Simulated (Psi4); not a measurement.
# PBE/def2-TZVP (core potential, sweep point 7) run of C2H3In (SMILES C#[C][InH2])

Aim: the vertical ionisation energy of C2H3In at PBE/def2-TZVP (core potential, sweep point 7), from 2 runs. 

Program for the calculation: Psi4 1.11.

4 further runs of the same task are left out: 4 set aside as unsound or not needed. Runs told in other sessions of the task aren't counted.

## 1. The molecule

C2H3In: 6 atoms, total charge 0, spin state singlet. As SMILES, `C#[C][InH2]`. Geometry: relaxed at PBE0-D4/def2-TZVP.

Bond lengths: C1–C2 1.210 Å, C2–In3 2.097 Å, C1–H4 1.067 Å, In3–H5 1.713 Å, In3–H6 1.713 Å. Angles: C1–C2–In3 180.0°, C2–C1–H4 180.0°, C2–In3–H5 117.0°, C2–In3–H6 117.0°, H5–In3–H6 126.0°.

## 2. A single-point energy at PBE/def2-TZVP (core potential, sweep point 7)

The input, calc.py:

```python
import psi4

psi4.set_memory(1600000000)
psi4.set_num_threads(1)
psi4.set_output_file('psi4.out', False)

m = psi4.geometry("""
C     -0.186600    -1.928000     0.015100
C     -0.070400    -0.723400     0.005900
In     0.131900     1.363900    -0.010600
H     -0.289000    -2.989600     0.023300
H      0.673500     2.081500    -1.468800
H     -0.259400     2.195500     1.435000
symmetry c1
""")

psi4.set_options({
    'basis': 'def2-TZVP',
    'puream': True,
    'scf_type': 'pk',
    'dft_radial_points': 150,
    'dft_spherical_points': 974,
})

E = psi4.energy('pbe')
print(f'pbe energy: {E:.10f} Eh')
```

Command:

```sh
$ python calc.py
```

psi4.out:

```text
Psi4 1.11 release

   => Loading Basis Set <=

    Name: DEF2-TZVP
    Role: ORBITAL
    Keyword: BASIS

    !!!  WARNING: ECP capability is in beta. Please check occupations closely.  !!!

         ---------------------------------------------------------
                                   SCF
                              RKS Reference
                        1 Threads,   1525 MiB Core
         ---------------------------------------------------------

  ==> Geometry <==

    Molecular point group: c1
    Full point group: C1

    Geometry (in Angstrom), charge = 0, multiplicity = 1:

       Center              X                  Y                   Z               Mass
    ------------   -----------------  -----------------  -----------------  -----------------
         C           -0.272544676549    -2.817173727020     0.021980726310    12.000000000000
         C           -0.156344676549    -1.612573727020     0.012780726310    12.000000000000
         IN           0.045955323451     0.474726272980    -0.003719273690   114.903878776000
         H           -0.374944676549    -3.878773727020     0.030180726310     1.007825032230
         H            0.587555323451     1.192326272980    -1.461919273690     1.007825032230
         H           -0.345344676549     1.306326272980     1.441880726310     1.007825032230

  Running in c1 symmetry.

  Rotational constants: A =      3.59122  B =      0.09786  C =      0.09527 [cm^-1]
  Rotational constants: A = 107662.04339  B =   2933.89358  C =   2856.06315 [MHz]
  Nuclear repulsion =   91.358346393140707

  Charge       = 0
  Multiplicity = 1
  Electrons    = 36
  Nalpha       = 18
  Nbeta        = 18

  ==> Algorithm <==

  SCF Algorithm Type is PK.
  DIIS enabled.
  MOM disabled.
  Fractional occupation disabled.
  Guess Type is SAD.
  Energy threshold   = 1.00e-06
  Density threshold  = 1.00e-06
  Integral threshold = 1.00e-12

  ==> Primary Basis <==

  Basis Set: DEF2-TZVP
    Blend: DEF2-TZVP
    Number of shells: 50
    Number of basis functions: 130
    Number of Cartesian functions: 149
    Spherical Harmonics?: true
    Max angular momentum: 3

  Core potential: DEF2-TZVP
    Number of shells: 4
    Number of ECP primitives: 18
    Number of ECP core electrons: 28
    Max angular momentum: 3

  ==> DFT Potential <==

   => LibXC <=

    Version 7.1.2

   => Composite Functional: PBE <=

    PBE GGA Exchange-Correlation Functional

    Deriv               =              1
    GGA                 =           TRUE
    Meta                =          FALSE

    Exchange Hybrid     =          FALSE
    MP2 Hybrid          =          FALSE

   => Exchange Functionals <=

    1.0000     XC_GGA_X_PBE

   => Correlation Functionals <=

    1.0000     XC_GGA_C_PBE

   => LibXC Density Thresholds  <==

    XC_GGA_C_PBE:  1.00E-12
    XC_GGA_X_PBE:  1.00E-15

   => Molecular Quadrature <=

    Radial Scheme          =       TREUTLER
    Pruning Scheme         =           NONE
    Nuclear Scheme         =       TREUTLER

    Blocking Scheme        =         OCTREE
    BS radius alpha        =              1
    Pruning alpha          =              1
    Radial Points          =            150
    Spherical Points       =            974
    Total Points           =         840190
    Total Blocks           =           5751
    Max Points             =            256
    Max Functions          =            129
    Weights Tolerance      =       1.00E-15

  ==> Integral Setup <==

  Using in-core PK algorithm.
   Calculation information:
      Number of atoms:                   6
      Number of AO shells:              50
      Number of primitives:             87
      Number of atomic orbitals:       149
      Number of basis functions:       130

      Integral cutoff                 1.00e-12
      Number of threads:                 1

  Performing in-core PK
  Using 72513740 doubles for integral storage.
  We computed 707577 shell quartets total.
  Whereas there are 813450 unique shell quartets.

  ==> DiskJK: Disk-Based J/K Matrices <==

    J tasked:                  Yes
    K tasked:                   No
    wK tasked:                  No
    Memory [MiB]:             1029
    Schwarz Cutoff:          1E-12

  Cached 4.6% of DFT collocation blocks in 0.102 [GiB].

  Minimum eigenvalue in the overlap matrix is 2.3420600235E-05.
  Reciprocal condition number of the overlap matrix is 3.8282427739E-06.
    Using symmetric orthogonalization.

  ==> Pre-Iterations <==

  SCF Guess: Superposition of Atomic Densities via on-the-fly atomic UHF (no occupation information).

   -------------------------
    Irrep   Nso     Nmo
   -------------------------
     A        130     130
   -------------------------
    Total     130     130
   -------------------------

  ==> Iterations <==

                        Total Energy        Delta E     RMS |[F,P]|

   @RKS iter SAD:  -266.71689762831880   -2.66717e+02   0.00000e+00
   @RKS iter   1:  -267.42842177745473   -7.11524e-01   7.85278e-03 DIIS/ADIIS
   @RKS iter   2:  -265.98614940558258    1.44227e+00   1.27724e-02 DIIS/ADIIS
   @RKS iter   3:  -267.92051804831272   -1.93437e+00   2.41813e-03 DIIS/ADIIS
   @RKS iter   4:  -267.93761725382382   -1.70992e-02   2.06538e-03 DIIS/ADIIS
   @RKS iter   5:  -267.95583831437085   -1.82211e-02   1.23013e-03 DIIS/ADIIS
   @RKS iter   6:  -267.97038394096734   -1.45456e-02   1.26534e-04 DIIS/ADIIS
   @RKS iter   7:  -267.97050023662422   -1.16296e-04   3.72001e-05 DIIS
   @RKS iter   8:  -267.97051051780903   -1.02812e-05   5.60822e-06 DIIS
   @RKS iter   9:  -267.97051079864536   -2.80836e-07   1.02530e-06 DIIS
   @RKS iter  10:  -267.97051081130962   -1.26643e-08   2.47655e-07 DIIS
  Energy and wave function converged.

  ==> Post-Iterations <==

   Electrons on quadrature grid:
      Ntotal   =   35.9999999924 ; deviation = -7.571e-09

    Orbital Energies [Eh]
    ---------------------

    Doubly Occupied:

       1A     -9.878929     2A     -9.874380     3A     -4.489486
       4A     -2.938451     5A     -2.925255     6A     -2.924894
       7A     -0.705995     8A     -0.698139     9A     -0.696658
      10A     -0.695767    11A     -0.693003    12A     -0.660347
      13A     -0.482534    14A     -0.407510    15A     -0.293754
      16A     -0.277027    17A     -0.254661    18A     -0.242210

    Virtual:

      19A     -0.100765    20A     -0.022424    21A     -0.007689
      22A      0.012554    23A      0.012663    24A      0.043074
      25A      0.052225    26A      0.064667    27A      0.074857
      28A      0.097152    29A      0.114891    30A      0.128367
      31A      0.171433    32A      0.183529    33A      0.222637
      34A      0.246464    35A      0.264219    36A      0.266672
      37A      0.277103    38A      0.318780    39A      0.345579
      40A      0.360720    41A      0.365031    42A      0.368348
      43A      0.383914    44A      0.442440    45A      0.485122
      46A      0.508204    47A      0.532977    48A      0.570794
      49A      0.591456    50A      0.620333    51A      0.644945
      52A      0.647345    53A      0.653911    54A      0.657054
      55A      0.792988    56A      0.797664    57A      0.820007
      58A      0.879921    59A      0.885608    60A      0.901647
      61A      0.917940    62A      0.938957    63A      0.943277
      64A      0.946630    65A      0.956512    66A      0.963812
      67A      1.056686    68A      1.182153    69A      1.288437
      70A      1.354382    71A      1.364702    72A      1.430543
      73A      1.450581    74A      1.532449    75A      1.562575
      76A      1.565014    77A      1.597803    78A      1.649910
      79A      1.651023    80A      1.800034    81A      1.899296
      82A      2.008242    83A      2.008910    84A      2.032697
      85A      2.105834    86A      2.121635    87A      2.128271
      88A      2.153488    89A      2.168727    90A      2.187176
      91A      2.250722    92A      2.258391    93A      2.368463
      94A      2.452202    95A      2.461820    96A      2.463465
      97A      2.466271    98A      2.538046    99A      2.607334
     100A      2.667041   101A      2.673120   102A      2.705502
     103A      2.757108   104A      2.828350   105A      2.865242
     106A      2.869246   107A      2.913487   108A      2.919971
     109A      3.020263   110A      3.030150   111A      3.067655
     112A      3.079640   113A      3.334213   114A      3.355906
     115A      3.519562   116A      3.542757   117A      3.640449
     118A      3.648802   119A      4.118696   120A      4.517228
     121A      4.531325   122A      4.693851   123A      5.179123
     124A     21.905106   125A     22.465400   126A     37.887003
     127A     38.636498   128A     38.858384   129A     39.240990
     130A    125.163666

    Final Occupation by Irrep:
              A
    DOCC [    18 ]
    NA   [    18 ]
    NB   [    18 ]

  @RKS Final Energy:  -267.97051081130962

   => Energetics <=

    Nuclear Repulsion Energy =             91.3583463931407067
    One-Electron Energy =                -620.3093414388674773
    Two-Electron Energy =                 289.4422772911696029
    DFT Exchange-Correlation Energy =     -28.4617930567524340
    Empirical Dispersion Energy =           0.0000000000000000
    VV10 Nonlocal Energy =                  0.0000000000000000
    Total Energy =                       -267.9705108113096230

Computation Completed

Properties will be evaluated at   0.000000,   0.000000,   0.000000 [a0]

Properties computed using the SCF density matrix

 Multipole Moments:

 ------------------------------------------------------------------------------------
     Multipole            Electronic (a.u.)      Nuclear  (a.u.)        Total (a.u.)
 ------------------------------------------------------------------------------------

 L = 1.  Multiply by 2.5417464519 to convert [e a0] to [Debye]
 Dipole X            :          3.2990476           -3.2900290            0.0090186
 Dipole Y            :         34.0866875          -33.9949526            0.0917350
 Dipole Z            :         -0.2663194            0.2657071           -0.0006123
 Magnitude           :                                                    0.0921793

 ------------------------------------------------------------------------------------

	total time  =         25 seconds =       0.42 minutes
```

The script printed:

```text
pbe energy: -267.9705108113 Eh
```

Wall time 26 s (1 thread of AMD EPYC 9R45 (Zen 5), shared host); peak memory 0.94 GiB.

(Part 1 of 2 ends here.)
